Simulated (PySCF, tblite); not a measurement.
# AlBr3: Lewis adducts, part 2 of 3

tblite 0.8.0 and PySCF 2.14.0. Atoms count from 0. The steps go on from the part before.

## Step 12: Single point (AlHBr3−): wB97X-D3(BJ)/ma-def2-SVP

Geometry: PBE0-D3(BJ)/ma-def2-SVP.

The job: settings as JSON, then the geometry in Å.

```
{"job": {"kind": "sp", "xc": "wB97X", "basis": "ma-def2-SVP", "d3": "d3bj", "grid": 2}, "charge": -1, "multiplicity": 1}
Br    -1.531510    -1.535087     0.262000
Al     0.039396     0.031127    -0.513032
Br     2.161263    -0.620023     0.267231
Br    -0.505442     2.133678     0.399070
H      0.029720     0.093541    -2.102424
```

What it wrote:

```text
coarse grid: 30824 points
cycle   1  E = -7964.5468257016  dE = -3.289e+00  |g| = 3.106e-01  |ddm| = 2.269e+00
cycle   2  E = -7964.5751854868  dE = -2.836e-02  |g| = 1.587e-01  |ddm| = 8.005e-01
cycle   3  E = -7964.5827137931  dE = -7.528e-03  |g| = 4.875e-02  |ddm| = 2.894e-01
cycle   4  E = -7964.5831641853  dE = -4.504e-04  |g| = 7.856e-03  |ddm| = 5.302e-02
cycle   5  E = -7964.5832137378  dE = -4.955e-05  |g| = 1.658e-03  |ddm| = 3.410e-02
cycle   6  E = -7964.5832149701  dE = -1.232e-06  |g| = 6.026e-04  |ddm| = 5.286e-03
final grid: 56488 points
cycle   7  E = -7964.5831482534  dE = -1.863e-07  |g| = 3.813e-04  |ddm| = 2.573e-03
cycle   8  E = -7964.5831482815  dE = -2.812e-08  |g| = 2.522e-04  |ddm| = 9.653e-04
cycle   9  E = -7964.5831482909  dE = -9.337e-09  |g| = 2.970e-05  |ddm| = 2.746e-04
converged SCF energy = -7964.5831482909
```

Wall time 7 s (1 thread of Arm Neoverse V2, shared host); peak memory 0.58 GiB.

## Step 13: Relaxing the molecule with GFN2-xTB

This step treats AlBr3F−, `[F][Al-]([Br])([Br])[Br]`.

The job: settings as JSON, then the geometry in Å.

```
{"job": {"kind": "relax", "xc": "GFN2-xTB", "basis": "xTB"}, "charge": -1, "multiplicity": 1}
Br    -1.756300    -1.368800    -0.010000
Al    -0.014200     0.012700    -0.034100
Br     2.074700    -0.862900    -0.001200
Br    -0.263300     2.238100    -0.046100
F      0.068900    -0.194300     1.857600
```

What it wrote:

```text
step      E/eV     max force
  0    -505.93674    3.887
  1    -506.24372    3.466
  2    -506.73268    3.144
  3    -506.81559    0.930
  4    -506.89830    0.788
  5    -507.09593    0.787
  6    -507.12788    0.805
  7    -507.21980    0.671
  8    -507.26996    0.473
  9    -507.28441    0.267
 10    -507.28631    0.135
 11    -507.28681    0.082
 12    -507.28721    0.076
 13    -507.28789    0.080
 14    -507.28839    0.088
 15    -507.28885    0.077
 16    -507.28908    0.043
 17    -507.28915    0.022
 18    -507.28917    0.016
 19    -507.28919    0.016
 20    -507.28922    0.024
 21    -507.28928    0.034
 22    -507.28935    0.031
 23    -507.28939    0.015
 24    -507.28940    0.004
```

Along the way:

```tsv
step	energy from step 0 (eV)	largest force (eV/Å)
0	0.0000	3.8865
1	-0.3070	3.4661
2	-0.7959	3.1437
3	-0.8788	0.9303
4	-0.9616	0.7875
5	-1.1592	0.7868
6	-1.1911	0.8048
7	-1.2831	0.6714
8	-1.3332	0.4733
9	-1.3477	0.2673
10	-1.3496	0.1353
11	-1.3501	0.0815
12	-1.3505	0.0760
13	-1.3512	0.0796
14	-1.3517	0.0877
15	-1.3521	0.0768
16	-1.3523	0.0430
17	-1.3524	0.0219
18	-1.3524	0.0155
19	-1.3525	0.0156
20	-1.3525	0.0242
21	-1.3525	0.0344
22	-1.3526	0.0311
23	-1.3527	0.0154
24	-1.3527	0.0045
```

Distances of close pairs at the start and the end, largest changes first:

```tsv
bond	before (Å)	after (Å)	change (Å)
Al1–F4	1.905	1.675	-0.230
Br0–Al1	2.224	2.314	+0.090
Al1–Br3	2.239	2.313	+0.074
Al1–Br2	2.265	2.313	+0.048
```

The next job starts from the end point, and lists it.

## Step 14: Infrared spectrum with GFN2-xTB

The job: settings as JSON, then the geometry in Å.

```
{"job": {"kind": "ir", "xc": "GFN2-xTB", "basis": "xTB"}, "charge": -1, "multiplicity": 1}
Br    -1.717170    -1.345513    -0.308163
Al     0.022822    -0.037837     0.476265
Br     2.033969    -0.860823    -0.316896
Br    -0.261442     2.144970    -0.235461
F      0.031636    -0.075983     2.150402
```

What it wrote:

```text
mode    cm-1     km/mol
  1      72.0      0.81
  2      72.1      0.80
  3     120.8     12.28
  4     149.8     26.51
  5     149.8     26.62
  6     259.3      6.55
  7     424.8    120.69
  8     425.2    120.49
  9     706.1    146.89
ZPE 14.235  H(298)-E 36.536  G(298)-E -76.855 kJ/mol  S 380.32 J/(mol K)
```

Which atoms move in the most intense modes:

```tsv
cm⁻¹	km/mol	atoms
72	0.8	Br3 32 %, Br2 31 %, Br0 18 %, F4 16 %
121	12.3	Al1 22 %, Br0 20 %, Br3 20 %, Br2 20 %
150	26.6	F4 63 %, Br3 19 %
150	26.5	F4 63 %, Br0 17 %, Br2 13 %
259	6.5	Al1 23 %, F4 23 %, Br0 18 %, Br3 18 %
425	120.7	Al1 83 %, Br0 11 %
425	120.5	Al1 83 %, Br2 10 %
706	146.9	F4 54 %, Al1 45 %
```

## Step 15: Optimising the geometry at PBE0-D3(BJ)/ma-def2-SVP

This step treats AlBr₃F−, `[F][Al-]([Br])([Br])[Br]`.

The job: settings as JSON, then the geometry in Å.

```
{"job": {"xc": "PBE0", "basis": "ma-def2-SVP", "d3": "d3bj", "grid": 1, "kind": "geom"}, "charge": -1, "multiplicity": 1}
Br    -1.717170    -1.345513    -0.308163
Al     0.022822    -0.037837     0.476265
Br     2.033969    -0.860823    -0.316896
Br    -0.261442     2.144970    -0.235461
F      0.031636    -0.075983     2.150402
```

What it wrote:

```text
step   0  E = -8062.96846539  max force = 0.012789
step   1  E = -8062.96895103  max force = 0.003785
step   2  E = -8062.96889218  max force = 0.005770
step   3  E = -8062.96894980  max force = 0.004152
step   4  E = -8062.96898829  max force = 0.002692
step   5  E = -8062.96900875  max force = 0.001598
step   6  E = -8062.96901668  max force = 0.001008
step   7  E = -8062.96901414  max force = 0.000561
step   8  E = -8062.96900962  max force = 0.000351
step   9  E = -8062.96901216  max force = 0.000456
step  10  E = -8062.96901104  max force = 0.000405
optimisation converged
```

It took 2.4 min on 1 thread of Arm Neoverse V2, shared host; peak memory 0.69 GiB.

The steps of the relaxation: (the energy doesn't fall at every step)

```tsv
step	energy from step 0 (eV)	largest force component (eV/Å)
0	0.0000	0.6576
1	-0.0132	0.1946
2	-0.0116	0.2967
3	-0.0132	0.2135
4	-0.0142	0.1384
5	-0.0148	0.0822
6	-0.0150	0.0518
7	-0.0149	0.0288
8	-0.0148	0.0180
9	-0.0149	0.0234
10	-0.0148	0.0208
```

Close pairs (by a distance rule), those that changed most:

```tsv
bond	before (Å)	after (Å)	change (Å)
Al1–F4	1.675	1.698	+0.023
Al1–Br3	2.313	2.333	+0.019
Al1–Br2	2.313	2.330	+0.017
Br0–Al1	2.314	2.329	+0.015
```

The final coordinates are the input of the step that follows.

```tsv
at the end point	value
point group (found at 0.08 Å tolerance)	C3v
rotational constants (GHz, main isotopes)	0.740, 0.728, 0.441
```

## Step 16: Single point (AlBr3F−): wB97X-D3(BJ)/ma-def2-SVP

Geometry: PBE0-D3(BJ)/ma-def2-SVP.

The job: settings as JSON, then the geometry in Å.

```
{"job": {"kind": "sp", "xc": "wB97X", "basis": "ma-def2-SVP", "d3": "d3bj", "grid": 2}, "charge": -1, "multiplicity": 1}
Br    -1.506586    -1.604563    -0.309394
Al     0.019867    -0.028776     0.471960
Br     2.165097    -0.618585    -0.219313
Br    -0.552539     2.077987    -0.349401
F     -0.019594    -0.000753     2.169235
```

What it wrote:

```text
coarse grid: 33648 points
cycle   1  E = -8063.7682275093  dE = -3.179e+00  |g| = 6.041e-01  |ddm| = 2.495e+00
cycle   2  E = -8063.7762209232  dE = -7.993e-03  |g| = 6.694e-01  |ddm| = 1.019e+00
cycle   3  E = -8063.8472764228  dE = -7.106e-02  |g| = 4.950e-02  |ddm| = 4.213e-01
cycle   4  E = -8063.8480025382  dE = -7.261e-04  |g| = 1.919e-02  |ddm| = 9.561e-02
cycle   5  E = -8063.8481168576  dE = -1.143e-04  |g| = 6.126e-03  |ddm| = 3.557e-02
cycle   6  E = -8063.8481286275  dE = -1.177e-05  |g| = 7.710e-04  |ddm| = 1.444e-02
cycle   7  E = -8063.8481288682  dE = -2.406e-07  |g| = 2.966e-04  |ddm| = 3.055e-03
final grid: 62720 points
cycle   8  E = -8063.8480065549  dE = -5.753e-08  |g| = 2.299e-04  |ddm| = 1.247e-03
cycle   9  E = -8063.8480065586  dE = -3.603e-09  |g| = 1.869e-04  |ddm| = 4.209e-04
cycle  10  E = -8063.8480065628  dE = -4.273e-09  |g| = 2.739e-05  |ddm| = 1.394e-04
converged SCF energy = -8063.8480065628
```

It took 9.4 s on 1 thread of Arm Neoverse V2, shared host; peak memory 0.64 GiB.

## Step 17: Optimising the geometry with GFN2-xTB

This step treats C₃H₆AlBr₃O, `CC(C)=[O+][Al-]([Br])([Br])[Br]`.

The job: settings as JSON, then the geometry in Å.

```
{"job": {"kind": "relax", "xc": "GFN2-xTB", "basis": "xTB"}, "charge": 0, "multiplicity": 1}
Br    -1.756300    -1.368800    -0.010000
Al    -0.014200     0.012700    -0.034100
Br     2.074700    -0.862900    -0.001200
Br    -0.263300     2.238100    -0.046100
O      0.187700     0.101400    -1.951000
C      0.299600     0.165900    -3.172800
C     -0.881000     0.343800    -4.084400
C      1.671200     0.083900    -3.827000
H     -1.069900    -0.625500    -4.586900
H     -0.693700     1.082800    -4.851800
H     -1.775600     0.615500    -3.499300
H      1.920800     1.055100    -4.243600
H      2.411800    -0.228500    -3.088800
H      1.644200    -0.630400    -4.687800
```

What it wrote:

```text
step      E/eV     max force
  0    -737.43751    1.525
  1    -737.53675    1.355
  2    -737.65870    1.008
  3    -737.71693    0.636
  4    -737.75313    0.547
  5    -737.77206    0.449
  6    -737.79026    0.333
  7    -737.80340    0.358
  8    -737.81789    0.342
  9    -737.82975    0.221
 10    -737.83728    0.219
 11    -737.84382    0.226
 12    -737.85143    0.195
 13    -737.85743    0.160
 14    -737.85995    0.114
 15    -737.86081    0.085
 16    -737.86143    0.079
 17    -737.86224    0.082
 18    -737.86307    0.080
 19    -737.86376    0.084
 20    -737.86435    0.068
 21    -737.86500    0.073
 22    -737.86565    0.074
 23    -737.86617    0.054
 24    -737.86655    0.048
 25    -737.86689    0.045
 26    -737.86721    0.054
 27    -737.86740    0.041
 28    -737.86749    0.025
 29    -737.86756    0.025
 30    -737.86764    0.029
 31    -737.86771    0.023
 32    -737.86778    0.028
 33    -737.86785    0.031
 34    -737.86796    0.032
 35    -737.86817    0.050
 36    -737.86852    0.069
 37    -737.86897    0.063
 38    -737.86933    0.047
 39    -737.86957    0.045
 40    -737.86979    0.057
 41    -737.87014    0.082
 42    -737.87061    0.088
 43    -737.87105    0.062
 44    -737.87139    0.058
 45    -737.87164    0.054
 46    -737.87192    0.056
 47    -737.87229    0.056
 48    -737.87277    0.068
 49    -737.87313    0.067
 50    -737.87337    0.081
 51    -737.87364    0.039
 52    -737.87384    0.026
 53    -737.87403    0.027
 54    -737.87417    0.033
 55    -737.87431    0.030
 56    -737.87441    0.021
 57    -737.87449    0.021
 58    -737.87458    0.024
 59    -737.87471    0.033
 60    -737.87491    0.042
 61    -737.87512    0.035
 62    -737.87526    0.023
 63    -737.87531    0.011
 64    -737.87532    0.009
```

Step by step: (not every step is listed)

```tsv
step	energy from step 0 (eV)	largest force (eV/Å)
0	0.0000	1.5247
1	-0.0992	1.3554
2	-0.2212	1.0077
3	-0.2794	0.6359
4	-0.3156	0.5465
5	-0.3346	0.4488
6	-0.3528	0.3333
7	-0.3659	0.3584
8	-0.3804	0.3423
13	-0.4199	0.1597
18	-0.4256	0.0800
23	-0.4287	0.0545
28	-0.4300	0.0253
33	-0.4303	0.0310
38	-0.4318	0.0474
43	-0.4335	0.0622
48	-0.4353	0.0683
53	-0.4365	0.0266
58	-0.4371	0.0244
59	-0.4372	0.0334
60	-0.4374	0.0424
61	-0.4376	0.0354
62	-0.4378	0.0229
63	-0.4378	0.0112
64	-0.4378	0.0087
```

Close pairs (by a distance rule), those that changed most:

```tsv
bond	before (Å)	after (Å)	change (Å)
Al1–O4	1.930	1.812	-0.117
Br0–Al1	2.224	2.276	+0.052
C5–C7	1.522	1.481	-0.041
Al1–Br3	2.239	2.273	+0.034
C7–H13	1.119	1.086	-0.033
C5–C6	1.502	1.482	-0.020
C6–H8	1.108	1.092	-0.016
C6–H10	1.103	1.088	-0.015
```

The end geometry stands in the next job.

## Step 18: Harmonic vibrations with GFN2-xTB

The job: settings as JSON, then the geometry in Å.

```
{"job": {"kind": "ir", "xc": "GFN2-xTB", "basis": "xTB"}, "charge": 0, "multiplicity": 1}
Br    -1.663676    -1.377497     0.014192
Al     0.084257     0.059511    -0.228835
Br     2.121975    -0.837181     0.257381
Br    -0.225302     2.244210     0.316358
O      0.111223     0.230569    -2.032734
C      0.268246     0.203559    -3.258497
C     -0.899908     0.292971    -4.165949
C      1.623870     0.078693    -3.842107
H     -1.145950    -0.717911    -4.498908
H     -0.668699     0.882330    -5.049800
H     -1.767299     0.695162    -3.646252
H      2.027544     1.083902    -3.985147
H      2.290665    -0.441066    -3.154652
H      1.599143    -0.414082    -4.809692
```

What it wrote:

```text
mode    cm-1     km/mol
  1     -14.3      1.58
  2      24.7      0.29
  3      27.5      1.88
  4      54.7      0.05
  5      66.2      6.67
  6      72.4      5.53
  7     109.5     32.01
  8     125.0      3.34
  9     128.1      2.59
 10     188.4     14.57
 11     226.0      1.21
 12     322.5     37.84
 13     447.0     39.99
 14     472.9      4.17
 15     478.5     71.41
 16     496.5     61.29
 17     525.0     17.76
 18     842.3     15.59
 19     891.2      2.30
 20     967.8      6.10
 21    1034.1     30.48
 22    1069.6      7.08
 23    1255.5    102.54
 24    1356.0    105.24
 25    1359.9    102.60
 26    1411.2     34.25
 27    1414.6     10.87
 28    1428.6      8.70
 29    1433.2     17.78
 30    1606.2    320.25
 31    2980.1      4.73
 32    2983.8      5.38
 33    3026.1      3.70
 34    3038.9      4.81
 35    3050.7      3.85
 36    3059.1      1.02
ZPE 227.218  H(298)-E 263.784  G(298)-E 116.379 kJ/mol  S 494.40 J/(mol K)
```

Which atoms move in the most intense modes:

```tsv
cm⁻¹	km/mol	atoms
322	37.8	Al1 52 %, C6 11 %, C7 11 %
447	40.0	Al1 24 %, O4 17 %, C5 14 %, C6 12 %
478	71.4	Al1 79 %, Br2 11 %
496	61.3	Al1 71 %
1256	102.5	C5 63 %
1356	105.2	H8 23 %, H9 19 %, H11 12 %, H10 12 %
1360	102.6	H11 22 %, H12 17 %, H13 16 %, H8 12 %
1606	320.2	C5 62 %, O4 32 %
```

## Step 19: Geometry optimisation at PBE0-D3(BJ)/ma-def2-SVP

This step treats C3H6AlBr3O, `CC(C)=[O+][Al-]([Br])([Br])[Br]`.

The job, as its differences from that of step 18:

```diff
@@ -1,2 +1,2 @@
-{"job": {"kind": "ir", "xc": "GFN2-xTB", "basis": "xTB"}, "charge": 0, "multiplicity": 1}
+{"job": {"xc": "PBE0", "basis": "ma-def2-SVP", "d3": "d3bj", "grid": 1, "kind": "geom"}, "charge": 0, "multiplicity": 1}
 Br    -1.663676    -1.377497     0.014192
```

What it wrote:

```text
step   0  E = -8155.94733177  max force = 0.030588
step   1  E = -8155.95011807  max force = 0.010832
step   2  E = -8155.95047229  max force = 0.009570
step   3  E = -8155.95116490  max force = 0.013594
step   4  E = -8155.95177414  max force = 0.010303
step   5  E = -8155.95209283  max force = 0.004536
step   6  E = -8155.95225893  max force = 0.003424
step   7  E = -8155.95219443  max force = 0.007729
step   8  E = -8155.95233238  max force = 0.004228
step   9  E = -8155.95243653  max force = 0.001786
step  10  E = -8155.95255630  max force = 0.001557
step  11  E = -8155.95262010  max force = 0.001304
step  12  E = -8155.95273807  max force = 0.001378
step  13  E = -8155.95290292  max force = 0.001801
step  14  E = -8155.95301712  max force = 0.002351
step  15  E = -8155.95328310  max force = 0.004229
step  16  E = -8155.95369729  max force = 0.005674
step  17  E = -8155.95427690  max force = 0.006702
step  18  E = -8155.94970198  max force = 0.011012
step  19  E = -8155.95400452  max force = 0.005509
step  20  E = -8155.95484282  max force = 0.005630
step  21  E = -8155.95507810  max force = 0.001768
step  22  E = -8155.95516818  max force = 0.001008
step  23  E = -8155.95521773  max force = 0.000711
step  24  E = -8155.95524960  max force = 0.000661
step  25  E = -8155.95532563  max force = 0.000683
step  26  E = -8155.95538537  max force = 0.001119
step  27  E = -8155.95542589  max force = 0.000984
step  28  E = -8155.95543832  max force = 0.000649
step  29  E = -8155.95544605  max force = 0.000529
step  30  E = -8155.95544680  max force = 0.000441
optimisation converged
```

Wall time 25 min (1 thread of Arm Neoverse V2, shared host); peak memory 1.7 GiB.

Relaxation path: (the energy doesn't fall at every step)

```tsv
step	energy from step 0 (eV)	largest force component (eV/Å)
0	0.0000	1.5729
1	-0.0758	0.5570
2	-0.0855	0.4921
3	-0.1043	0.6990
4	-0.1209	0.5298
5	-0.1296	0.2333
6	-0.1341	0.1761
7	-0.1323	0.3974
8	-0.1361	0.2174
9	-0.1389	0.0918
10	-0.1422	0.0801
11	-0.1439	0.0671
12	-0.1471	0.0709
13	-0.1516	0.0926
14	-0.1547	0.1209
15	-0.1619	0.2175
16	-0.1732	0.2918
17	-0.1890	0.3446
18	-0.0645	0.5663
19	-0.1816	0.2833
20	-0.2044	0.2895
21	-0.2108	0.0909
22	-0.2132	0.0518
23	-0.2146	0.0366
24	-0.2155	0.0340
25	-0.2175	0.0351
26	-0.2191	0.0575
27	-0.2203	0.0506
28	-0.2206	0.0334
29	-0.2208	0.0272
30	-0.2208	0.0227
```

Close pairs (by a distance rule), those that changed most:

```tsv
bond	before (Å)	after (Å)	change (Å)
Al1–O4	1.812	1.900	+0.088
Al1–Br3	2.273	2.293	+0.020
C6–H9	1.087	1.102	+0.015
C7–H12	1.090	1.104	+0.014
Al1–Br2	2.279	2.291	+0.013
C7–H11	1.093	1.104	+0.012
C6–H8	1.092	1.103	+0.010
Br0–Al1	2.276	2.266	-0.010
```

The final coordinates are the input of the step that follows.

```tsv
at the end point	value
rotational constants (GHz, main isotopes)	0.475, 0.403, 0.371
dipole moment (D)	8.67
```

(Part 2 of 3 ends here.)
